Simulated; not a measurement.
# Ga2PN (ordered alloy on zincblende lattice): maximally localised Wannier functions, part 3 of 4

Where do the localised orbitals of Ga2PN (ordered alloy on zincblende lattice) sit, how far are they spread, and how do the settings change that? Plan: PBE, anion s p, 6×6×6; PBE, anion s p, 4×4×4; PBE, anion s p, 8×8×8; PBE, anion p, 6×6×6; PBE, all s p, disentangled, 6×6×6; PBE, cation s and anion p, disentangled, 6×6×6; r2SCAN, anion s p, 6×6×6; r2SCAN, anion p, 6×6×6; r2SCAN, all s p, disentangled, 6×6×6 (level, trial orbitals, Wannier mesh).

Plane waves, PAW. The steps go on from the part before.

### Step 7. PBE, cation s and anion p, disentangled, 6×6×6

Contents of input.yaml:

```yaml
crystal:
  lattice:
    - [1.7612221345, 1.0168420734, 5.8167776007]
    - [-1.7612221345, 1.0168420734, 5.8167776007]
    - [0.0, -2.0336841469, 5.8167776007]
  atoms:
    - { symbol: "N", position: [0.0007122857, 0.0007122857, 0.0007122857] }
    - { symbol: P, position: [0.5012177282, 0.5012177282, 0.5012177282] }
    - { symbol: Ga, position: [0.6353887919, 0.6353887919, 0.6353887919] }
    - { symbol: Ga, position: [0.1126811942, 0.1126811942, 0.1126811942] }
kpoints:
  mp_grid: { grid: [6, 6, 6] }
  band_path:
    path:
      - [[0.0, 0.0, 0.0], [-0.5, -0.5, -0.5], [-0.5, -0.1870394720983, -0.8129605279017]]
      - [[-0.1870394720983, 0.1870394720983, -0.5], [2.687231144993e-16, 9.202563219574e-17, -0.5], [0.0, 0.0, 0.0], [2.588438297281e-16, 0.3435197360491, -0.3435197360491]]
      - [[-0.3435197360491, 5.843822546387e-17, -0.6564802639509], [-0.5, 3.001768664976e-17, -0.5], [0.0, 0.0, 0.0]]
    npoints: 10
hamiltonian:
  xc: pbe
scf:
  occupations: { method: fermi_dirac, width: 0.02 }
  n_extra_bands: 8
output:
  forces: false
  stress: false
  eigenvalues: true
  wannier:
    kmesh: [6, 6, 6]
    projections:
      - { species: Ga, l: s, shell: 4 }
      - { species: "N", l: p, shell: 2 }
      - { species: P, l: p, shell: 3 }
    minimise: true
    write_hr: true
    conv_tol: 1.0e-08
    max_iter: 3000
    disentanglement: { window: [-0.79, 21.21], frozen_window: [2.21, 10.01] }
```

The run is started by

```console
> dft run input.yaml --threads 4 --pin off --max-ram 3686MiB --backend cpu --events-out ev --progress --plain --runs-dir out
```

The log of the run:

```text
Warning: RAYON_NUM_THREADS=4 ignored (pool sized by the plan → 4); use --threads N
basis.fft_grid_basis auto: the FFT boxes are laid along the combinations [[1, 0, -1], [0, 1, -1], [0, 0, 1]] of the cell's own vectors, 3.522, 3.522 and 6.162 Å long. The dense box has 24×24×45 points. Along the cell's own vectors, as sized, it would have 45×45×45, 3.52 times as many. Of the 6 symmetry operations that the crystal satisfies within crystal.symmetry.tolerance (time reversal apart; of a slab, those that keep its plane) the dense box along the cell's own vectors carries 6, and the one as laid loses 4 of those. basis.fft_grid_basis: typed keeps the cell's own vectors: state it where this run's energies or levels are differenced outside the engine with another run's, or held beside a run that keeps those vectors.
scf.n_extra_bands = 8 over 18 filled bands (N_el = 36.0): the run solves 26 bands
Engine: dft, aarch64-unknown-linux-gnu
Pseudopotentials: kind: paw
Pseudopotential: N, paw, valence charge 5, recommended cutoff 420 eV (normal), N.paw
Pseudopotential: P, paw, valence charge 5, recommended cutoff 420 eV (normal), P.paw
Pseudopotential: Ga, paw, valence charge 13, recommended cutoff 420 eV (normal), Ga.paw
Functional definition: PBE
  parameter kappa = 0.804
  parameter beta = 0.06672455060314922
  exchange = pbe_x(kappa = kappa, mu = beta*pi^2/3)
  correlation = pbe_c(beta = beta)
Crystal: 4 atoms, lattice volume = 62.503 Å³
Basis set: ecut = 420 eV, 1219 PW (Γ), FFT grids on a1−a3, a2−a3, a3
Bands: 26, of which v1, the nominal top of the filled ones, is band 18 counted from 1 (17 counted from 0)
Symmetry: 6 space group operations
Space group: R3m (ITA 160), of the structure as read, at distance tolerance 4.0e-5 Å
k-points: 32 of 216 (time reversal used)
Non-local potential: N, projectors of the file, l = 0: 2, l = 1: 2, l = 2: 1
Non-local potential: P, projectors of the file, l = 0: 2, l = 1: 2, l = 2: 2
Non-local potential: Ga, projectors of the file, l = 0: 2, l = 1: 2, l = 2: 3, l = 3: 1
PAW form: soft (Blöchl's): semilocal exchange-correlation on the pseudo side does not see the compensation charge
PAW one-centre angular grid: N, 110 points (default); XC on 64 Gauss nodes
PAW one-centre angular grid: P, 110 points (default); XC on 64 Gauss nodes
PAW one-centre angular grid: Ga, 590 points (default); XC on 64 Gauss nodes
Initial density: superposition of atomic densities (neutral atoms: chi_scale 0, normalization atom), corrected by the library's trained network
Initial wavefunctions: pseudopotential atomic-orbital guess
Functional: x = pbe(κ = 0.804, μ = 0.2195149727645171), c = pbe(β = 0.06672455060314922)
SCF iter   1: F=—  HF=-8706.384088 eV  |F-HF|=—  |Δ(HF+E_count)|=         —  Δρ=2.70e-3  dr2=5.73e-3  ethr=1.77e-3  ⟨swp⟩=6.1  Hψ=3973  notcnv=0  defer=1
preconditioner: auto → none  [insulator: Δε(μ)=0.047 eV  Ē_g=16.721 eV  σ=0.020 eV  W_gap=0.51  n_scr=16 (ndim 8)  ℏωp=28.2 eV  f_vac=0.006  D(μ)=0.55/eV (n_scr^D=2)  ε∞_Penn≈3.8]
SCF iter   2: F=—  HF=-8706.383670 eV  |F-HF|=—  |Δ(HF+E_count)|=   4.18e-4  Δρ=1.11e-3  dr2=1.12e-3  ethr=1.59e-5  ⟨swp⟩=2.6  Hψ=1715  notcnv=0  defer=64
SCF iter   3: F=—  HF=-8706.383600 eV  |F-HF|=—  |Δ(HF+E_count)|=   7.05e-5  Δρ=4.00e-4  dr2=2.63e-4  ethr=3.11e-6  ⟨swp⟩=3.0  Hψ=1543  notcnv=0  defer=64
SCF iter   4: F=—  HF=-8706.383545 eV  |F-HF|=—  |Δ(HF+E_count)|=   5.47e-5  Δρ=1.04e-4  dr2=6.17e-6  ethr=7.30e-7  ⟨swp⟩=3.0  Hψ=1268  notcnv=0  defer=64
SCF iter   5: F=—  HF=-8706.383548 eV  |F-HF|=—  |Δ(HF+E_count)|=   2.91e-6  Δρ=3.00e-5  dr2=3.91e-7  ethr=1.72e-8  ⟨swp⟩=2.8  Hψ=1324  notcnv=0  defer=64
SCF iter   6: F=-8706.383548 eV  HF=-8706.383548 eV  |F-HF|=1.49e-8  |Δ(HF+E_count)|=   2.44e-7  Δρ=1.11e-5  dr2=4.20e-8  ethr=2.78e-10  ⟨swp⟩=7.8  Hψ=3410  notcnv=0
SCF 1 converged in 6 iterations: F = -8706.383548 eV  dr2 = 4.20e-8
NSCF: frozen V_eff on 73 k-points
NSCF: frozen V_eff on 34 k-points
the Wannier pass solved 34 of the 216 points of its mesh, and has the states at the others by symmetry: states obtained by the crystal's operations at points that were solved too leave a residual of 2.02e-13 eV (read by the count's bands and the next), within 5.56e-6 eV
NSCF: frozen V_eff on 34 k-points
the Wannier pass solved 34 of the 216 points of its mesh, and has the states at the others by symmetry: states obtained by the crystal's operations at points that were solved too leave a residual of 2.42e-13 eV (read by the count's bands and the next), within 5.56e-6 eV
NSCF: frozen V_eff on 34 k-points
the Wannier pass solved 34 of the 216 points of its mesh, and has the states at the others by symmetry: states obtained by the crystal's operations at points that were solved too leave a residual of 3.05e-13 eV (read by the count's bands and the next), within 5.56e-6 eV
SCF converged after 6 iterations
Free energy (F): -8706.383548 eV
Harris-Foulkes:  -8706.383548 eV  (|F-HF|=1.49e-8)
Internal energy: -8706.382882 eV  (E = F + TS)
E sigma→0 (E₀):  -8706.383215 eV
Entropy (-TS):   -0.000666 eV (-0.167 meV/atom)
Fermi energy:    9.183343 eV
--- Per-component energies (eV) ---
  E_band       = -76.155547
  E_kinetic    = 431.721846
  E_local      = -4290.483643  (includes V_loc(G=0)·N_el)
  E_nonlocal   = 933.043486
  E_hartree    = 1978.643954
  E_xc         = -259.547659
  E_vxc        = -253.024882  (∫ρ·V_xc dr)
  E_paw        = -4677.588178  (= ΣΔE_a)
  E_vpaw       = -854.692075  (= ΣTr[D̂ρ^β])
  E_aug_tail   = -0.000163  (compensation charges beyond the density's cutoff)
  E_ewald      = -2822.172525
  E_smearing   = -0.000666  (= −TS)
  E_closure    = -0.000000  (closes the sum)
  Σ components = -8706.383548   (vs F -8706.383548, Δ=0.00e0)
--- Band table (eV; the first three rows and the last of 32) ---
  k-point 0: bands = ["-7.1848", "-6.2738", "-6.2738", "-6.2340", "-6.1851", "-6.1851", "-5.7708", "-5.7708", "-5.6145", "-5.6145", "-5.5789", "-3.0554", "1.2931", "6.4127", "6.4127", "7.6600", "8.1078", "9.2150", "9.2150", "13.0454", "14.1065", "14.1065", "14.4670", "15.2494", "15.2494", "16.7515"]
  k-point 1: bands = ["-7.1385", "-6.3214", "-6.2570", "-6.1957", "-6.1798", "-6.0904", "-5.8210", "-5.7520", "-5.6326", "-5.6147", "-5.3918", "-2.7727", "1.6055", "4.8701", "6.1296", "7.0137", "7.3793", "8.5398", "9.6126", "13.0251", "13.8113", "14.6398", "14.9677", "15.4908", "16.0126", "17.2422"]
  k-point 2: bands = ["-7.0886", "-6.3189", "-6.2358", "-6.2127", "-6.1560", "-5.9395", "-5.8779", "-5.7193", "-5.6610", "-5.6094", "-4.8765", "-2.0384", "1.9911", "3.6033", "4.2988", "5.6354", "6.3474", "7.5936", "10.9610", "12.2260", "12.8221", "14.2309", "15.6021", "16.6193", "17.2210", "18.0348"]
  k-point 31: bands = ["-7.1576", "-6.2715", "-6.2715", "-6.1842", "-6.1834", "-6.1834", "-5.7739", "-5.7739", "-5.6160", "-5.6160", "-5.4009", "-3.8019", "3.6606", "4.3154", "6.4588", "6.4588", "9.0360", "9.0360", "9.7944", "12.6740", "13.5399", "14.3813", "14.3813", "15.9621", "15.9621", "17.4823"]
Wannier search: line search 1 of at most 3000: gauge-dependent spread (as the search counts it) 1.2897230 Å², largest recent change 2.0e0 Å² and fall left 7.1e-3 Å² against conv_tol 1.0e-8 Å², 0 stops escaped
WARN: <dir> 96 periodic images of 92 elements of H(R) lie 4.88e-4 to 1.95e-3 Å beyond their element's nearest image, near the 9.77e-4 Å window within which an element is shared among its images; whether they share it moves the interpolated H(k) by 1.6e-2 eV (Frobenius norm, root mean square over the Brillouin zone); at the model's own mesh points H(k) does not change
```

It took 12 s on 4 threads of Arm Neoverse V1, shared host; peak memory 0.52 GiB.

The windows are typed on the program's own energy scale, on which the last band filled by count tops at 9.21 eV (the bands overlap, so it is not filled everywhere).

The head of wannier.spreads.toml:

```toml
omega_i_ang2 = 16.642927790178703
omega_d_ang2 = 0.08834663821802655
omega_od_ang2 = 1.1204728309344454
omega_total_ang2 = 17.851747259331177
least_projectability = 0.09013249983737755
b_vectors_match_mmn = true
n_iter = 40
converged = true
rejected_fitted_steps = 1
dis_converged = true
dis_n_iter = 662
dis_n_moved = 0
dis_level_miss = 0.007805477411237913
```

The functions (centres in Å, on-site energies from the highest level of the last filled band):

```tsv
n	x	y	z	spread (Å²)	on-site (eV)	nearest atoms	distance (Å)
1	0.000	0.000	11.638	2.153	0.296	Ga3	0.55
2	-0.001	0.001	1.843	3.102	1.435	Ga4	0.12
3	-0.110	0.063	-0.052	1.478	-3.347	N1	0.14
4	0.109	0.063	-0.052	1.479	-3.347	N1	0.14
5	0.000	-0.126	-0.052	1.479	-3.347	N1	0.14
6	-0.024	0.014	9.214	2.588	-3.518	P2	0.47
7	0.139	0.203	8.562	2.787	-3.478	P2	0.31
8	-0.106	-0.222	8.562	2.787	-3.478	P2	0.31
```

The largest hoppings ⟨m, 0|H|n, R⟩, one of each Hermitian pair (signs follow the phases of the functions):

```tsv
m	n	R	distance (Å)	t (eV)
1	3	1 0 1	1.91	2.075
1	5	1 1 0	1.91	2.075
1	4	0 1 1	1.91	-2.075
2	4	0 0 0	1.90	1.801
2	5	0 0 0	1.90	-1.801
2	3	0 0 0	1.90	-1.799
1	6	0 0 0	2.42	-1.465
6	2	0 1 0	2.54	1.441
6	2	1 0 0	2.57	1.298
6	2	0 0 1	2.57	1.298
8	2	0 0 1	2.03	1.062
7	2	1 0 0	2.03	-1.062
7	7	1 -1 0	3.52	0.946
8	8	0 1 -1	3.52	0.946
```

Interpolated bands at the corners of the path, eV from the highest level of the last filled band:

```tsv
point	e1	e2	e3	e4	e5	e6	e7	e8
Γ	-7.90	-2.80	-2.80	-1.55	-1.11	0.00	0.00	5.71
T	-5.55	-4.90	-2.76	-2.76	-0.18	-0.18	0.58	4.91
H_2	-7.37	-7.14	-5.20	-4.60	-3.53	-2.84	3.51	4.28
H_0	-7.37	-7.14	-5.20	-4.60	-3.53	-2.84	3.51	4.28
L	-7.36	-6.69	-4.49	-4.22	-3.80	-2.00	2.81	4.83
Γ	-7.90	-2.80	-2.80	-1.55	-1.11	0.00	0.00	5.71
S_0	-7.32	-7.14	-5.35	-4.51	-3.63	-2.86	3.56	4.30
S_2	-7.32	-7.13	-5.35	-4.52	-3.63	-2.86	3.56	4.30
F	-7.88	-7.48	-4.01	-3.87	-2.16	-1.58	0.51	4.33
Γ	-7.90	-2.80	-2.80	-1.55	-1.11	0.00	0.00	5.71
```

Along the path each interpolated band stays within 0.03, 0.04, 0.04, 0.05, 0.06, 0.05, 0.66, 1.06 eV of the nearest computed level, from the lowest band up; bands outside the frozen window needn't match, and between the mesh's points a coarse mesh lets the others stray too.

Misses of an eV or more mean that the model does not follow those bands.

The least projectability is 0.09: some state is hardly reached by the trial orbitals.

### Step 8. r2SCAN, anion s p, 6×6×6

Edit input.yaml of step 7 so:

```diff
@@ -19,6 +19,6 @@
 hamiltonian:
-  xc: pbe
+  xc: r2scan
 scf:
   occupations: { method: fermi_dirac, width: 0.02 }
-  n_extra_bands: 8
+  n_extra_bands: 6
 output:
@@ -30,4 +30,5 @@
     projections:
-      - { species: Ga, l: s, shell: 4 }
+      - { species: "N", l: s, shell: 2 }
       - { species: "N", l: p, shell: 2 }
+      - { species: P, l: s, shell: 3 }
       - { species: P, l: p, shell: 3 }
@@ -37,2 +38 @@
     max_iter: 3000
-    disentanglement: { window: [-0.79, 21.21], frozen_window: [2.21, 10.01] }
```

The run is started by

```console
> dft run input.yaml --threads 4 --pin off --max-ram 3686MiB --backend cpu --events-out ev --progress --plain --runs-dir out
```

The log of the run, shortened:

```text
Warning: RAYON_NUM_THREADS=4 ignored (pool sized by the plan → 4); use --threads N
[...]
scf.n_extra_bands = 6 over 18 filled bands (N_el = 36.0): the run solves 24 bands
[...]
[... 1 set-up line as earlier in the session ...]
Pseudopotential: N, paw, valence charge 5, recommended cutoff 500 eV (meta_gga), N.paw
Pseudopotential: P, paw, valence charge 5, recommended cutoff 500 eV (meta_gga), P.paw
Pseudopotential: Ga, paw, valence charge 13, recommended cutoff 500 eV (meta_gga), Ga.paw
[...]
SCF converged after 8 iterations
Free energy (F): -8725.661636 eV
[...]
E sigma→0 (E₀):  -8725.661303 eV
Entropy (-TS):   -0.000666 eV (-0.166 meV/atom)
Fermi energy:    9.013970 eV
[...]
--- Band table (eV; the first three rows and the last of 32) ---
[... band rows left out ...]
[...]
Wannier search: line search 1 of at most 3000: gauge-dependent spread (as the search counts it) 3.3670815 Å², largest recent change 8.7e-1 Å² and fall left 2.0e-2 Å² against conv_tol 1.0e-8 Å², 0 stops escaped
```

Wall time 11 s (4 threads of Arm Neoverse V1, shared host); peak memory 0.55 GiB.

wannier.win names the bands that the functions span: 12, combinations of 1-19 (counted from 1; 18 are filled by count, though the bands overlap). Combinations are drawn from entangled bands, so such a model needn't follow any one band.

The head of wannier.spreads.toml:

```toml
omega_i_ang2 = 13.559679726608124
omega_d_ang2 = 0.011011292158792348
omega_od_ang2 = 0.7838462072112944
omega_total_ang2 = 14.354537225978211
least_projectability = 0.4168382788361449
b_vectors_match_mmn = true
n_iter = 32
converged = true
rejected_fitted_steps = 1
```

The functions (centres in Å, on-site energies from the highest level of the last filled band):

```tsv
n	x	y	z	spread (Å²)	on-site (eV)	nearest atoms	distance (Å)
1	-0.302	0.175	-0.077	1.728	-7.887	N1	0.36
2	0.000	0.000	0.383	1.751	-8.050	N1	0.37
3	0.302	0.175	-0.077	1.728	-7.887	N1	0.36
4	0.000	-0.349	-0.077	1.728	-7.887	N1	0.36
5	-0.683	0.394	8.386	1.844	-5.776	P2	0.87
6	0.000	0.000	9.604	1.886	-6.173	P2	0.86
7	0.683	0.394	8.386	1.844	-5.776	P2	0.87
8	0.000	-0.789	8.386	1.844	-5.776	P2	0.87
```

Along the path each interpolated band stays within 0.16, 0.01, 0.02, 0.10, 0.08, 0.08, 0.13, 0.05 eV of the nearest computed level, from the lowest band up.

### Step 9. r2SCAN, anion p, 6×6×6

Edit input.yaml of step 8 so:

```diff
@@ -29,7 +29,3 @@
     kmesh: [6, 6, 6]
-    projections:
-      - { species: "N", l: s, shell: 2 }
-      - { species: "N", l: p, shell: 2 }
-      - { species: P, l: s, shell: 3 }
-      - { species: P, l: p, shell: 3 }
+    projections: [{ species: "N", l: p, shell: 2 }, { species: P, l: p, shell: 3 }]
     minimise: true
```

The run is started by

```console
> dft run input.yaml --threads 4 --pin off --max-ram 3686MiB --backend cpu --events-out ev --progress --plain --runs-dir out
```

The log of the run, shortened:

```text
Warning: RAYON_NUM_THREADS=4 ignored (pool sized by the plan → 4); use --threads N
[...]
scf.n_extra_bands = 6 over 18 filled bands (N_el = 36.0): the run solves 24 bands
[...]
[... 4 set-up lines as earlier in the session ...]
[...]
SCF converged after 8 iterations
Free energy (F): -8725.661636 eV
[...]
E sigma→0 (E₀):  -8725.661303 eV
Entropy (-TS):   -0.000666 eV (-0.166 meV/atom)
Fermi energy:    9.013970 eV
[...]
--- Band table (eV; the first three rows and the last of 32) ---
[... band rows left out ...]
[...]
Wannier search: line search 1 of at most 3000: gauge-dependent spread (as the search counts it) 0.5772601 Å², largest recent change 1.4e-1 Å² and fall left 1.6e-4 Å² against conv_tol 1.0e-8 Å², 0 stops escaped
```

It took 11 s on 4 threads of Arm Neoverse V1, shared host; peak memory 0.54 GiB.

wannier.win names the bands that the functions span: combinations of 13-19 (counted from 1; 18 are filled by count, though the bands overlap). Combinations are drawn from entangled bands, so such a model needn't follow any one band.

The head of wannier.spreads.toml:

```toml
omega_i_ang2 = 13.333292661408066
omega_d_ang2 = 0.018342444011943716
omega_od_ang2 = 0.5554931145144819
omega_total_ang2 = 13.907128219934492
least_projectability = 0.5520624665180354
b_vectors_match_mmn = true
n_iter = 44
converged = true
rejected_fitted_steps = 0
```

The functions (centres in Å, on-site energies from the highest level of the last filled band):

```tsv
n	x	y	z	spread (Å²)	on-site (eV)	nearest atoms	distance (Å)
1	0.025	0.015	0.208	1.978	-4.624	N1	0.20
2	-0.090	0.124	-0.041	1.849	-4.881	N1	0.16
3	0.062	-0.140	-0.041	1.849	-4.881	N1	0.16
4	-0.031	0.018	9.091	2.732	-4.557	P2	0.35
5	0.141	0.200	8.508	2.749	-3.768	P2	0.34
6	-0.102	-0.223	8.508	2.749	-3.768	P2	0.34
```

Along the path each interpolated band stays within 0.03, 0.10, 0.06, 0.09, 0.13, 0.05 eV of the nearest computed level, from the lowest band up.

[end of part 3 of 4]
